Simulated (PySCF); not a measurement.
# doublet [BClF2]+: levels of theory compared

Aim: a comparison of 6 runs (U-wB97X/aug-cc-pVDZ, UBHLYP/aug-cc-pVDZ, UCAM-B3LYP/aug-cc-pVDZ, UM06-L/aug-cc-pVDZ, UPBE0/aug-cc-pVDZ, USCS-MP2/aug-cc-pVDZ) of doublet [BClF2]+. The job is set up through a Python script.

The calculation is run with PySCF 2.14.0.

3 further runs of the same task are left out: 3 set aside as unsound or not needed. Runs told in other sessions of the task aren't counted.

### Step 1. The structure to begin with

[BClF2]+: 4 atoms, total charge +1, spin state doublet. SMILES of the parent species: `FB(F)Cl`. The coordinates come from a PBE0-D4/def2-TZVP relaxation. That shape belongs to the parent species and isn't relaxed for this state.

Bond lengths: F1–B2 1.310 Å, B2–F3 1.310 Å, B2–Cl4 1.740 Å. Angles: F1–B2–F3 119.0°, F1–B2–Cl4 120.5°, F3–B2–Cl4 120.5°.

### Step 2. A single-point energy at U-wB97X/aug-cc-pVDZ (run 1)

input.py reads:

```python
from pyscf import gto, dft

system = gto.Mole()
system.atom = 'F -0.173700 -1.254300 -0.546300; B -0.067100 -0.041300 -0.062000; F -1.011600 0.830100 -0.317700; Cl 1.307900 0.405300 0.905700'
system.max_memory = 1860
system.charge = 1
system.spin = 1
system.verbose = 3
system.basis = 'aug-cc-pvdz'
system.build()

mf = dft.UKS(system, xc='wb97x')
mf.grids.level = 5
mf.conv_tol = 1e-10
mf.kernel()
if not mf.converged:
    mf = mf.newton().run(mf.mo_coeff, mf.mo_occ)

e_final = mf.e_tot
print('E = %.10f Eh' % e_final)
```

Launch:

```sh
$ OMP_NUM_THREADS=1 python input.py
```

The log of the run:

```text
converged SCF energy = -684.397359948157  <S^2> = 0.75329305  2S+1 = 2.0032903
E = -684.3973599482 Eh
```

Wall time 42 s (1 thread of Arm Neoverse V1, shared host); peak memory 0.49 GiB.

### Step 3. The energy at UBHLYP/aug-cc-pVDZ (run 2)

job.py reads:

```python
from pyscf import gto, dft

molecule = gto.M(
    atom='F -0.173700 -1.254300 -0.546300; B -0.067100 -0.041300 -0.062000; F -1.011600 0.830100 -0.317700; Cl 1.307900 0.405300 0.905700',
    max_memory=1860,
    verbose=3,
    spin=1,
    charge=1,
    basis='aug-cc-pvdz',
)

mf = dft.UKS(molecule, xc='bhandhlyp')
mf.conv_tol = 1e-10
mf.grids.level = 5
mf.kernel()
if not mf.converged:
    mf = mf.newton().run(mf.mo_coeff, mf.mo_occ)

e_tot = mf.e_tot
print(f'total energy: {e_tot:.8f} hartree')
```

Launch:

```sh
$ OMP_NUM_THREADS=1 python job.py
```

The log of the run:

```text
WARN: HOMO -0.416726496765287 >= LUMO -0.416726496765288

converged SCF energy = -684.373394648794  <S^2> = 0.75412132  2S+1 = 2.0041171
total energy: -684.37339465 hartree
```

It took 30 s on 1 thread of Arm Neoverse V1, shared host; peak memory 0.49 GiB.

Runs 3 to 5 aren't shown in full; the table further down has their settings and results.

### Step 4. A single-point energy at USCS-MP2/aug-cc-pVDZ (run 6)

job.py reads:

```python
from pyscf import gto, scf, mp

mol = gto.M(
    atom='F -0.173700 -1.254300 -0.546300; B -0.067100 -0.041300 -0.062000; F -1.011600 0.830100 -0.317700; Cl 1.307900 0.405300 0.905700',
    charge=1,
    verbose=3,
    max_memory=1860,
    spin=1,
    basis='aug-cc-pvdz',
)

mf = scf.UHF(mol)
mf.conv_tol = 1e-10
mf.kernel()
if not mf.converged:
    mf = mf.newton().run(mf.mo_coeff, mf.mo_occ)

pt = mp.MP2(mf, frozen=8).run()
e_tot = mf.e_tot + 1.2 * pt.e_corr_os + pt.e_corr_ss / 3
print('E(%s) = %.9f' % ('SCS-MP2', e_tot))
```

Launch:

```sh
$ OMP_NUM_THREADS=1 python job.py
```

The log of the run:

```text
converged SCF energy = -682.817554273174  <S^2> = 0.75850362  2S+1 = 2.0084856
E(UMP2) = -683.411786796217  E_corr = -0.594232523042398
E(SCS-UMP2) = -683.389565513179  E_corr = -0.572011240005007
E(SCS-MP2) = -683.389565513
```

Wall time 4.2 s (1 thread of Arm Neoverse V1, shared host); peak memory 0.24 GiB.

### Step 5. The series

```csv
run,level,integration grid,frozen core orbitals,energy (Eh),HOMO energy (eV),LUMO energy (eV),⟨S²⟩,wall time
1,U-wB97X/aug-cc-pVDZ,5,–,-684.397360,-21.51,-13.45,0.753,42 s
2,UBHLYP/aug-cc-pVDZ,5,–,-684.373395,-20.72,-14.48,0.754,30 s
3,UCAM-B3LYP/aug-cc-pVDZ,5,–,-684.405277,-20.56,-14.54,0.753,43 s
4,UM06-L/aug-cc-pVDZ,5,–,-684.424695,-17.41,-16.54,0.753,67 s
5,UPBE0/aug-cc-pVDZ,5,–,-684.079980,-19.04,-15.67,0.753,30 s
6,USCS-MP2/aug-cc-pVDZ,–,8,-683.389566,-23.12,-10.59,0.759,4.2 s
```

### Step 6. Results

| quantity | value |
| --- | --- |
| run 6: total energy | -683.38957 Eh |
| run 6: HOMO energy (Hartree–Fock orbitals) (highest over α and β) | -23.12 eV |
| run 6: LUMO energy (Hartree–Fock orbitals) (lowest over α and β) | -10.59 eV |
| run 6: correlation energy (8 core orbitals frozen) | -572.0 mEh |
| run 6: ⟨S²⟩ of the reference determinant | 0.759 |

What this shows: Totals of different functionals can't be ranked against each other. All runs together took 3.6 min, the longest 67 s.
